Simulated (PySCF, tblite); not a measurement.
# CH2Se: NMR shieldings, spin-spin couplings, relativistic core levels

Wanted: NMR shieldings, spin-spin couplings, relativistic core levels for CH2Se (`C=[Se]`).

Programs: tblite 0.8.0 and PySCF 2.14.0, with routines of our own; each step states its level. All values are computed. Atoms count from 0.

## Step 1: The system as given

4 atoms, charge 0, multiplicity 1; geometry from: force field or distance geometry start.

## Step 2: Relaxing the molecule with GFN2-xTB

Job settings and geometry (Å):

```
{"job": {"kind": "relax", "xc": "GFN2-xTB", "basis": "xTB"}, "charge": 0, "multiplicity": 1}
C     -0.192600     0.006700     0.002700
Se     1.610200    -0.219300    -0.076000
H     -0.895300    -0.807800    -0.102200
H     -0.512000     1.025100     0.152700
```

The run is started by

```console
$ OMP_NUM_THREADS=1 python heavy_run.py task.json out
```

One launch serves the whole session: the jobs run in the order shown.

The program printed:

```text
step      E/eV     max force
  0    -170.85281    2.247
  1    -170.93790    0.629
  2    -170.95222    0.436
  3    -170.95818    0.300
  4    -170.96288    0.258
  5    -170.96526    0.217
  6    -170.96706    0.083
  7    -170.96723    0.037
  8    -170.96729    0.029
  9    -170.96733    0.026
 10    -170.96737    0.016
 11    -170.96737    0.004
```

Along the way:

```
step  energy from step 0 (eV)  largest force (eV/Å)
   0                   0.0000                2.2467
   1                  -0.0851                0.6286
   2                  -0.0994                0.4365
   3                  -0.1054                0.2996
   4                  -0.1101                0.2582
   5                  -0.1124                0.2167
   6                  -0.1142                0.0825
   7                  -0.1144                0.0372
   8                  -0.1145                0.0289
   9                  -0.1145                0.0264
  10                  -0.1146                0.0156
  11                  -0.1146                0.0042
```

Close pairs (by a distance rule), those that changed most:

```
  bond  before (Å)  after (Å)  change (Å)
C0–Se1       1.819      1.738      -0.080
 C0–H3       1.078      1.081      +0.004
 C0–H2       1.081      1.081      +0.001
```

The end geometry stands in the next job.

## Step 3: Vibrational analysis with GFN2-xTB

Job settings and geometry (Å):

```
{"job": {"kind": "ir", "xc": "GFN2-xTB", "basis": "xTB"}, "charge": 0, "multiplicity": 1}
C     -0.143618     0.024603     0.001070
Se     1.571002    -0.250256    -0.078765
H     -0.858186    -0.781073    -0.098135
H     -0.558963     1.011499     0.152976
```

The program printed:

```text
mode    cm-1     km/mol
  1     821.4     25.00
  2     889.3     10.61
  3     898.7      3.21
  4    1388.4     18.76
  5    3023.0      8.38
  6    3046.4      8.57
```

The strongest bands and the atoms that carry them (share of the mass-weighted mode):

```
cm⁻¹  km/mol                      atoms
 821    25.0  H2 38 %, H3 38 %, C0 23 %
 889    10.6          C0 72 %, Se1 15 %
 899     3.2  H3 42 %, H2 42 %, C0 15 %
1388    18.8  H3 44 %, H2 44 %, C0 11 %
3023     8.4           H2 48 %, H3 48 %
3046     8.6  H3 45 %, H2 45 %, C0 10 %
```

## Step 4: Optimising the geometry at PBE0-D3(BJ)/def2-SVP

Job settings and geometry (Å):

```
{"job": {"xc": "PBE0", "basis": "def2-SVP", "d3": "d3bj", "grid": 1, "maxiter": 30, "kind": "geom"}, "charge": 0, "multiplicity": 1}
C     -0.143618     0.024603     0.001070
Se     1.571002    -0.250256    -0.078765
H     -0.858186    -0.781073    -0.098135
H     -0.558963     1.011499     0.152976
```

The program printed:

```text
step   0  E = -2440.16029861  max force = 0.010973
step   1  E = -2440.16067946  max force = 0.001856
step   2  E = -2440.16068375  max force = 0.000128
optimisation converged
```

Wall time 1.9 s (1 thread of Intel Xeon 6975P-C, shared host); peak memory 0.27 GiB.

Relaxation path:

```
step  energy from step 0 (eV)  largest force component (eV/Å)
   0                   0.0000                          0.5643
   1                  -0.0104                          0.0954
   2                  -0.0105                          0.0066
```

Close pairs (by a distance rule), those that changed most:

```
  bond  before (Å)  after (Å)  change (Å)
 C0–H3       1.081      1.099      +0.017
 C0–H2       1.081      1.098      +0.017
C0–Se1       1.738      1.742      +0.003
```

The end geometry stands in the next job.

```
                         at the end point                  value
  point group (found at 0.08 Å tolerance)                    C2v
rotational constants (GHz, main isotopes)  289.3, 12.530, 12.010
                        dipole moment (D)                   1.44
```

## Step 5: NMR shieldings: PBE0/pcJ-1 Se:dyall-v2z, spin–orbit

Job settings and geometry (Å):

```
{"job": {"kind": "hnmr", "xc": "PBE0", "basis": {"default": "pcJ-1", "Se": "dyall-v2z"}, "rel": "so"}, "charge": 0, "multiplicity": 1}
C     -0.096858     0.034888     0.002729
Se     1.620936    -0.242299    -0.076588
H     -0.824819    -0.781458    -0.098826
H     -0.519216     1.037208     0.156745
```

Method: PBE0/pcJ-1 Se:dyall-v2z GIAO NMR shielding, X2C with spin-orbit coupling, screened-nuclear two-electron part, Gaussian nuclei, gas phase.

The program printed:

```text
spin-free SCF
coarse grid: 17456 points
cycle   1  E = -2468.8549859506  dE = -7.224e-03  |g| = 2.477e-01  |ddm| = 1.778e+00
cycle   2  E = -2468.8283861084  dE =  2.660e-02  |g| = 3.472e-01  |ddm| = 5.838e-01
cycle   3  E = -2468.8627249256  dE = -3.434e-02  |g| = 1.307e-01  |ddm| = 4.298e-01
cycle   4  E = -2468.8664049668  dE = -3.680e-03  |g| = 1.888e-02  |ddm| = 7.609e-02
cycle   5  E = -2468.8664997401  dE = -9.477e-05  |g| = 2.419e-03  |ddm| = 2.295e-02
cycle   6  E = -2468.8664998841  dE = -1.440e-07  |g| = 1.381e-03  |ddm| = 1.802e-03
final grid: 35032 points
cycle   7  E = -2468.8666253712  dE =  9.381e-07  |g| = 2.312e-03  |ddm| = 2.641e-03
cycle   8  E = -2468.8666197694  dE =  5.602e-06  |g| = 4.831e-03  |ddm| = 5.680e-03
cycle   9  E = -2468.8666267003  dE = -6.931e-06  |g| = 6.901e-04  |ddm| = 4.296e-03
cycle  10  E = -2468.8666267413  dE = -4.105e-08  |g| = 6.909e-05  |ddm| = 3.495e-04
cycle  11  E = -2468.8666267415  dE = -1.769e-10  |g| = 1.661e-05  |ddm| = 3.380e-05
converged SCF energy = -2468.8666267415
two-component SCF
cycle   1  E = -2468.8112912708  dE = -2.469e+03  |FDS-SDF| = 1.945e+01
cycle   2  E = -2468.9309358468  dE = -1.196e-01  |FDS-SDF| = 8.773e-02
cycle   3  E = -2468.9311173689  dE = -1.815e-04  |FDS-SDF| = 4.992e-03
cycle   4  E = -2468.9311668249  dE = -4.946e-05  |FDS-SDF| = 3.066e-03
cycle   5  E = -2468.9311863172  dE = -1.949e-05  |FDS-SDF| = 2.450e-03
cycle   6  E = -2468.9312052568  dE = -1.894e-05  |FDS-SDF| = 1.172e-03
cycle   7  E = -2468.9312088430  dE = -3.586e-06  |FDS-SDF| = 8.387e-04
cycle   8  E = -2468.9312099783  dE = -1.135e-06  |FDS-SDF| = 1.341e-04
cycle   9  E = -2468.9312100250  dE = -4.671e-08  |FDS-SDF| = 3.102e-05
cycle  10  E = -2468.9312100255  dE = -4.911e-10  |FDS-SDF| = 7.553e-06
converged, E = -2468.9312100255

Field gradients (au) and densities at the nuclei (bohr^-3)
atom        Vxx        Vyy        Vzz        centre      nuclear mean
  0 C     -0.1794    -0.3045     0.4838        126.022        126.020
  1 Se     2.1622     4.9635    -7.1257      36604.036      36555.787
  2 H     -0.1415    -0.1429     0.2845          0.467          0.467
  3 H     -0.1415    -0.1429     0.2844          0.467          0.467
without picture change
  1 Se                          -7.3554                     58352.768

Core orbital energies (eV)
atom   shell        mean    spread
  1 Se 1s       -12550.908   0.000
  1 Se 2s        -1627.202   0.000
  1 Se 3s         -221.796   0.000
  1 Se 4s          -20.291   0.000
  1 Se 2p1/2     -1457.948   0.000
  1 Se 2p3/2     -1416.324   0.069
  1 Se 3p1/2      -163.526   0.000
  1 Se 3p3/2      -157.555   0.241
  1 Se 3d3/2       -57.141   0.287
  1 Se 3d5/2       -56.238   0.360

Shielding tensors (ppm)
atom      isotropic    diamagn.    paramagn.     s11        s22        s33       span
  0 C       -89.30      254.70     -344.00    -296.53    -128.92     157.56     454.09
  1 Se    -1301.64     2873.89    -4175.54   -6256.42     321.92    2029.58    8286.01
  2 H         8.55       29.05      -20.50      -5.86       6.82      24.68      30.53
  3 H         8.54       29.01      -20.47      -5.86       6.83      24.67      30.53
```

It took 13 s on 1 thread of Intel Xeon 6975P-C, shared host; peak memory 0.71 GiB.

Key values:

```
                       quantity       value
energy from spin-orbit coupling  -0.0646 Eh
```

The fields below are evaluated on a grid from the run's orbitals.

Frontier orbitals at PBE0/dyall-v2z+pcJ-1, with the share of their density that lies nearest to each atom:

```
orbital  energy (eV)                                   lies on
   HOMO        -6.31                                  Se1 87 %
   LUMO        -2.66  Se1 48 %; C0 37 %; H2, H3 about 8 % each
```

ELF in a plane through or near 4 of the atoms.

Values, 10 rows by 14 columns:
```
0.00 0.00 0.00 0.00 0.00 0.00 0.00 0.00 0.00 0.00 0.00 0.00 0.00 0.00
0.00 0.00 0.00 0.00 0.01 0.00 0.00 0.00 0.00 0.00 0.00 0.00 0.00 0.00
0.00 0.00 0.11 0.65 0.71 0.32 0.01 0.12 0.71 0.35 0.01 0.00 0.00 0.00
0.00 0.06 0.59 0.93 0.94 0.73 0.07 0.87 1.00 0.98 0.33 0.00 0.00 0.00
0.00 0.09 0.62 0.74 0.30 0.34 0.60 0.89 0.99 0.89 0.14 0.00 0.00 0.00
0.00 0.07 0.59 0.33 0.46 0.34 0.84 0.47 0.72 0.34 0.04 0.00 0.00 0.00
0.00 0.10 0.63 0.92 0.73 0.69 0.31 0.93 1.00 0.97 0.32 0.00 0.00 0.00
0.00 0.02 0.46 0.88 0.90 0.60 0.04 0.70 0.99 0.96 0.14 0.00 0.00 0.00
0.00 0.00 0.01 0.26 0.36 0.11 0.00 0.02 0.11 0.03 0.00 0.00 0.00 0.00
0.00 0.00 0.00 0.00 0.00 0.00 0.00 0.00 0.00 0.00 0.00 0.00 0.00 0.00
```
The map spans 8.4 Å across and 7.1 Å up, centred on the molecule. Atoms in the plane (x, y in Å): C0 (0.1, 0.0), Se1 (-1.6, 0.0), H2 (0.7, -0.9), H3 (0.7, 0.9).

On the surface of density 0.002 e/bohr³ the electrostatic potential runs from -0.88 V near Se1 to 1.20 V near H2.

## Step 6: Spin-spin couplings: PBE0/pcJ-1 Se:dyall-v2z, spin–orbit

Job settings and geometry (Å):

```
{"job": {"kind": "hj", "xc": "PBE0", "basis": {"default": "pcJ-1", "Se": "dyall-v2z"}, "rel": "so", "atoms": [1]}, "charge": 0, "multiplicity": 1}
C     -0.096858     0.034888     0.002729
Se     1.620936    -0.242299    -0.076588
H     -0.824819    -0.781458    -0.098826
H     -0.519216     1.037208     0.156745
```

Method: PBE0/pcJ-1 Se:dyall-v2z indirect spin-spin coupling, X2C with spin-orbit coupling, screened-nuclear two-electron part, Gaussian nuclei, gas phase.

The program printed:

```text
spin-free SCF
coarse grid: 17456 points
cycle   1  E = -2468.8549859506  dE = -7.224e-03  |g| = 2.477e-01  |ddm| = 1.778e+00
cycle   2  E = -2468.8283861084  dE =  2.660e-02  |g| = 3.472e-01  |ddm| = 5.838e-01
cycle   3  E = -2468.8627249256  dE = -3.434e-02  |g| = 1.307e-01  |ddm| = 4.298e-01
cycle   4  E = -2468.8664049668  dE = -3.680e-03  |g| = 1.888e-02  |ddm| = 7.609e-02
cycle   5  E = -2468.8664997401  dE = -9.477e-05  |g| = 2.419e-03  |ddm| = 2.295e-02
cycle   6  E = -2468.8664998841  dE = -1.440e-07  |g| = 1.381e-03  |ddm| = 1.802e-03
final grid: 35032 points
cycle   7  E = -2468.8666253712  dE =  9.381e-07  |g| = 2.312e-03  |ddm| = 2.641e-03
cycle   8  E = -2468.8666197694  dE =  5.602e-06  |g| = 4.831e-03  |ddm| = 5.680e-03
cycle   9  E = -2468.8666267003  dE = -6.931e-06  |g| = 6.901e-04  |ddm| = 4.296e-03
cycle  10  E = -2468.8666267413  dE = -4.105e-08  |g| = 6.909e-05  |ddm| = 3.495e-04
cycle  11  E = -2468.8666267415  dE = -1.769e-10  |g| = 1.661e-05  |ddm| = 3.380e-05
converged SCF energy = -2468.8666267415
two-component SCF
cycle   1  E = -2468.8112912708  dE = -2.469e+03  |FDS-SDF| = 1.945e+01
cycle   2  E = -2468.9309358468  dE = -1.196e-01  |FDS-SDF| = 8.773e-02
cycle   3  E = -2468.9311173689  dE = -1.815e-04  |FDS-SDF| = 4.992e-03
cycle   4  E = -2468.9311668249  dE = -4.946e-05  |FDS-SDF| = 3.066e-03
cycle   5  E = -2468.9311863172  dE = -1.949e-05  |FDS-SDF| = 2.450e-03
cycle   6  E = -2468.9312052568  dE = -1.894e-05  |FDS-SDF| = 1.172e-03
cycle   7  E = -2468.9312088430  dE = -3.586e-06  |FDS-SDF| = 8.387e-04
cycle   8  E = -2468.9312099783  dE = -1.135e-06  |FDS-SDF| = 1.341e-04
cycle   9  E = -2468.9312100250  dE = -4.671e-08  |FDS-SDF| = 3.102e-05
cycle  10  E = -2468.9312100255  dE = -4.911e-10  |FDS-SDF| = 7.553e-06
converged, E = -2468.9312100255

Indirect spin-spin couplings
  i        j     bonds      J/Hz   K/1e19 T2/J   anisotropy/Hz
  1  77Se   0  13C    1     -256.49     -443.17      -379.1
  1  77Se   2   1H    2      -22.26       -9.67        51.4
  1  77Se   3   1H    2      -22.24       -9.66        51.4
```

It took 10 s on 1 thread of Intel Xeon 6975P-C, shared host; peak memory 0.57 GiB.

In short:

```
                       quantity       value
energy from spin-orbit coupling  -0.0646 Eh
```

## Step 7: Relativistic core levels: PBE0/pcJ-1 Se:dyall-v2z, spin–orbit

Job settings and geometry (Å):

```
{"job": {"kind": "hxps", "xc": "PBE0", "basis": {"default": "pcJ-1", "Se": "dyall-v2z"}, "rel": "so", "holes": [[1, "3d"]]}, "charge": 0, "multiplicity": 1}
C     -0.096858     0.034888     0.002729
Se     1.620936    -0.242299    -0.076588
H     -0.824819    -0.781458    -0.098826
H     -0.519216     1.037208     0.156745
```

Level: PBE0/pcJ-1 Se:dyall-v2z core ionisation, delta-SCF with one localised hole, X2C with spin-orbit coupling, screened-nuclear two-electron part, Gaussian nuclei, gas phase.

The program printed:

```text
spin-free SCF
coarse grid: 17456 points
cycle   1  E = -2468.8549859506  dE = -7.224e-03  |g| = 2.477e-01  |ddm| = 1.778e+00
cycle   2  E = -2468.8283861084  dE =  2.660e-02  |g| = 3.472e-01  |ddm| = 5.838e-01
cycle   3  E = -2468.8627249256  dE = -3.434e-02  |g| = 1.307e-01  |ddm| = 4.298e-01
cycle   4  E = -2468.8664049668  dE = -3.680e-03  |g| = 1.888e-02  |ddm| = 7.609e-02
cycle   5  E = -2468.8664997401  dE = -9.477e-05  |g| = 2.419e-03  |ddm| = 2.295e-02
cycle   6  E = -2468.8664998841  dE = -1.440e-07  |g| = 1.381e-03  |ddm| = 1.802e-03
final grid: 35032 points
cycle   7  E = -2468.8666253712  dE =  9.381e-07  |g| = 2.312e-03  |ddm| = 2.641e-03
cycle   8  E = -2468.8666197694  dE =  5.602e-06  |g| = 4.831e-03  |ddm| = 5.680e-03
cycle   9  E = -2468.8666267003  dE = -6.931e-06  |g| = 6.901e-04  |ddm| = 4.296e-03
cycle  10  E = -2468.8666267413  dE = -4.105e-08  |g| = 6.909e-05  |ddm| = 3.495e-04
cycle  11  E = -2468.8666267415  dE = -1.769e-10  |g| = 1.661e-05  |ddm| = 3.380e-05
converged SCF energy = -2468.8666267415
two-component SCF
cycle   1  E = -2468.8112912708  dE = -2.469e+03  |FDS-SDF| = 1.945e+01
cycle   2  E = -2468.9309358468  dE = -1.196e-01  |FDS-SDF| = 8.773e-02
cycle   3  E = -2468.9311173689  dE = -1.815e-04  |FDS-SDF| = 4.992e-03
cycle   4  E = -2468.9311668249  dE = -4.946e-05  |FDS-SDF| = 3.066e-03
cycle   5  E = -2468.9311863172  dE = -1.949e-05  |FDS-SDF| = 2.450e-03
cycle   6  E = -2468.9312052568  dE = -1.894e-05  |FDS-SDF| = 1.172e-03
cycle   7  E = -2468.9312088430  dE = -3.586e-06  |FDS-SDF| = 8.387e-04
cycle   8  E = -2468.9312099783  dE = -1.135e-06  |FDS-SDF| = 1.341e-04
cycle   9  E = -2468.9312100250  dE = -4.671e-08  |FDS-SDF| = 3.102e-05
cycle  10  E = -2468.9312100255  dE = -4.911e-10  |FDS-SDF| = 7.553e-06
converged, E = -2468.9312100255

Field gradients (au) and densities at the nuclei (bohr^-3)
atom        Vxx        Vyy        Vzz        centre      nuclear mean
  0 C     -0.1794    -0.3045     0.4838        126.022        126.020
  1 Se     2.1622     4.9635    -7.1257      36604.036      36555.787
  2 H     -0.1415    -0.1429     0.2845          0.467          0.467
  3 H     -0.1415    -0.1429     0.2844          0.467          0.467
without picture change
  1 Se                          -7.3554                     58352.768

Core orbital energies (eV)
atom   shell        mean    spread
  1 Se 1s       -12550.908   0.000
  1 Se 2s        -1627.202   0.000
  1 Se 3s         -221.796   0.000
  1 Se 4s          -20.291   0.000
  1 Se 2p1/2     -1457.948   0.000
  1 Se 2p3/2     -1416.324   0.069
  1 Se 3p1/2      -163.526   0.000
  1 Se 3p3/2      -157.555   0.241
  1 Se 3d3/2       -57.141   0.287
  1 Se 3d5/2       -56.238   0.360

hole in 3d5/2 of atom 1
cycle   1  E = -2466.3324167003  dE = -2.466e+03  |FDS-SDF| = 2.070e+00
cycle   2  E = -2466.3552869096  dE = -2.287e-02  |FDS-SDF| = 2.249e+00
cycle   3  E = -2466.6598165791  dE = -3.045e-01  |FDS-SDF| = 2.028e-01
cycle   4  E = -2466.6624003727  dE = -2.584e-03  |FDS-SDF| = 1.599e-01
cycle   5  E = -2466.6691519403  dE = -6.752e-03  |FDS-SDF| = 8.248e-03
cycle   6  E = -2466.6691780716  dE = -2.613e-05  |FDS-SDF| = 3.716e-03
cycle   7  E = -2466.6691830515  dE = -4.980e-06  |FDS-SDF| = 8.316e-04
cycle   8  E = -2466.6691838008  dE = -7.493e-07  |FDS-SDF| = 2.883e-04
cycle   9  E = -2466.6691840095  dE = -2.087e-07  |FDS-SDF| = 1.909e-04
cycle  10  E = -2466.6691841484  dE = -1.389e-07  |FDS-SDF| = 1.116e-04
cycle  11  E = -2466.6691842118  dE = -6.338e-08  |FDS-SDF| = 5.124e-05
converged, E = -2466.6691842118

Core binding energies (eV)
atom   line    delta-SCF   -orbital   splitting
  1 Se 3d5/2       61.67      56.24     0.903
```

It took 7.7 s on 1 thread of Intel Xeon 6975P-C, shared host; peak memory 0.6 GiB.

Key values:

```
                       quantity       value
energy from spin-orbit coupling  -0.0646 Eh
```

## Step 8: NMR shieldings: PBE0/pcJ-1 Se:dyall-v2z, non-relativistic

Job settings and geometry (Å):

```
{"job": {"kind": "hnmr", "xc": "PBE0", "basis": {"default": "pcJ-1", "Se": "dyall-v2z"}, "rel": "nr"}, "charge": 0, "multiplicity": 1}
C     -0.096858     0.034888     0.002729
Se     1.620936    -0.242299    -0.076588
H     -0.824819    -0.781458    -0.098826
H     -0.519216     1.037208     0.156745
```

Method: PBE0/pcJ-1 Se:dyall-v2z GIAO NMR shielding, non-relativistic, Gaussian nuclei, gas phase.

The program printed:

```text
non-relativistic SCF
coarse grid: 17456 points
cycle   1  E = -2440.4666356335  dE = -1.810e+01  |g| = 2.018e+00  |ddm| = 1.867e+00
cycle   2  E = -2440.4715917389  dE = -4.956e-03  |g| = 8.003e-01  |ddm| = 3.664e-01
cycle   3  E = -2440.4801503030  dE = -8.559e-03  |g| = 3.730e-01  |ddm| = 3.556e-01
cycle   4  E = -2440.4855548991  dE = -5.405e-03  |g| = 1.858e-01  |ddm| = 3.211e-01
cycle   5  E = -2440.4951912225  dE = -9.636e-03  |g| = 1.669e-02  |ddm| = 1.583e-01
cycle   6  E = -2440.4952221659  dE = -3.094e-05  |g| = 3.959e-03  |ddm| = 1.650e-02
cycle   7  E = -2440.4952262862  dE = -4.120e-06  |g| = 1.591e-04  |ddm| = 4.689e-03
final grid: 35032 points
cycle   8  E = -2440.4952205037  dE =  5.411e-09  |g| = 2.378e-04  |ddm| = 3.522e-04
cycle   9  E = -2440.4952204505  dE =  5.318e-08  |g| = 5.038e-04  |ddm| = 5.339e-04
cycle  10  E = -2440.4952205162  dE = -6.570e-08  |g| = 2.949e-05  |ddm| = 4.225e-04
cycle  11  E = -2440.4952205166  dE = -3.120e-10  |g| = 3.500e-06  |ddm| = 4.005e-05
converged SCF energy = -2440.4952205166
check of the scalar solution
cycle   1  E = -2440.4952205166  dE = -2.440e+03  |FDS-SDF| = 3.500e-06
cycle   2  E = -2440.4952205165  dE =  1.000e-11  |FDS-SDF| = 5.549e-06
converged, E = -2440.4952205165

Field gradients (au) and densities at the nuclei (bohr^-3)
atom        Vxx        Vyy        Vzz        centre      nuclear mean
  0 C     -0.1852    -0.3057     0.4909        125.448        125.445
  1 Se     1.9863     4.7797    -6.7660      26786.906      26766.531
  2 H     -0.1416    -0.1427     0.2843          0.467          0.467
  3 H     -0.1416    -0.1427     0.2843          0.467          0.467

Core orbital energies (eV)
atom   shell        mean    spread
  1 Se 1s       -12359.638   0.000
  1 Se 2s        -1583.043   0.000
  1 Se 3s         -214.507   0.000
  1 Se 4s          -19.893   0.000
  1 Se 2p        -1419.985   0.115
  1 Se 3p         -157.973   0.376
  1 Se 3d          -57.979   0.401

Shielding tensors (ppm)
atom      isotropic    diamagn.    paramagn.     s11        s22        s33       span
  0 C      -108.47      255.56     -364.03    -307.45    -182.86     164.91     472.35
  1 Se    -1547.71     2999.59    -4547.30   -6292.70    -638.56    2288.13    8580.83
  2 H        18.74       29.05      -10.31      10.50      21.64      24.09      13.58
  3 H        18.74       29.01      -10.27      10.50      21.63      24.09      13.59
```

Wall time 3.5 s (1 thread of Intel Xeon 6975P-C, shared host); peak memory 0.61 GiB.

## Step 9: Spin-spin couplings: PBE0/pcJ-1 Se:dyall-v2z, non-relativistic

Job settings and geometry (Å):

```
{"job": {"kind": "hj", "xc": "PBE0", "basis": {"default": "pcJ-1", "Se": "dyall-v2z"}, "rel": "nr", "atoms": [1]}, "charge": 0, "multiplicity": 1}
C     -0.096858     0.034888     0.002729
Se     1.620936    -0.242299    -0.076588
H     -0.824819    -0.781458    -0.098826
H     -0.519216     1.037208     0.156745
```

Level: PBE0/pcJ-1 Se:dyall-v2z indirect spin-spin coupling, non-relativistic, Gaussian nuclei, gas phase.

The program printed:

```text
non-relativistic SCF
coarse grid: 17456 points
cycle   1  E = -2440.4666356335  dE = -1.810e+01  |g| = 2.018e+00  |ddm| = 1.867e+00
cycle   2  E = -2440.4715917389  dE = -4.956e-03  |g| = 8.003e-01  |ddm| = 3.664e-01
cycle   3  E = -2440.4801503030  dE = -8.559e-03  |g| = 3.730e-01  |ddm| = 3.556e-01
cycle   4  E = -2440.4855548991  dE = -5.405e-03  |g| = 1.858e-01  |ddm| = 3.211e-01
cycle   5  E = -2440.4951912225  dE = -9.636e-03  |g| = 1.669e-02  |ddm| = 1.583e-01
cycle   6  E = -2440.4952221659  dE = -3.094e-05  |g| = 3.959e-03  |ddm| = 1.650e-02
cycle   7  E = -2440.4952262862  dE = -4.120e-06  |g| = 1.591e-04  |ddm| = 4.689e-03
final grid: 35032 points
cycle   8  E = -2440.4952205037  dE =  5.411e-09  |g| = 2.378e-04  |ddm| = 3.522e-04
cycle   9  E = -2440.4952204505  dE =  5.318e-08  |g| = 5.038e-04  |ddm| = 5.339e-04
cycle  10  E = -2440.4952205162  dE = -6.570e-08  |g| = 2.949e-05  |ddm| = 4.225e-04
cycle  11  E = -2440.4952205166  dE = -3.120e-10  |g| = 3.500e-06  |ddm| = 4.005e-05
converged SCF energy = -2440.4952205166
two-component SCF
cycle   1  E = -2440.4952205166  dE = -2.440e+03  |FDS-SDF| = 3.500e-06
cycle   2  E = -2440.4952205165  dE =  5.912e-12  |FDS-SDF| = 5.549e-06
converged, E = -2440.4952205165

Indirect spin-spin couplings
  i        j     bonds      J/Hz   K/1e19 T2/J   anisotropy/Hz
  1  77Se   0  13C    1     -226.15     -390.75      -388.2
  1  77Se   2   1H    2       -4.92       -2.14       -60.1
  1  77Se   3   1H    2       -4.90       -2.13       -60.1
```

Wall time 7.1 s (1 thread of Intel Xeon 6975P-C, shared host); peak memory 0.51 GiB.

(Part 1 of 2 ends here.)
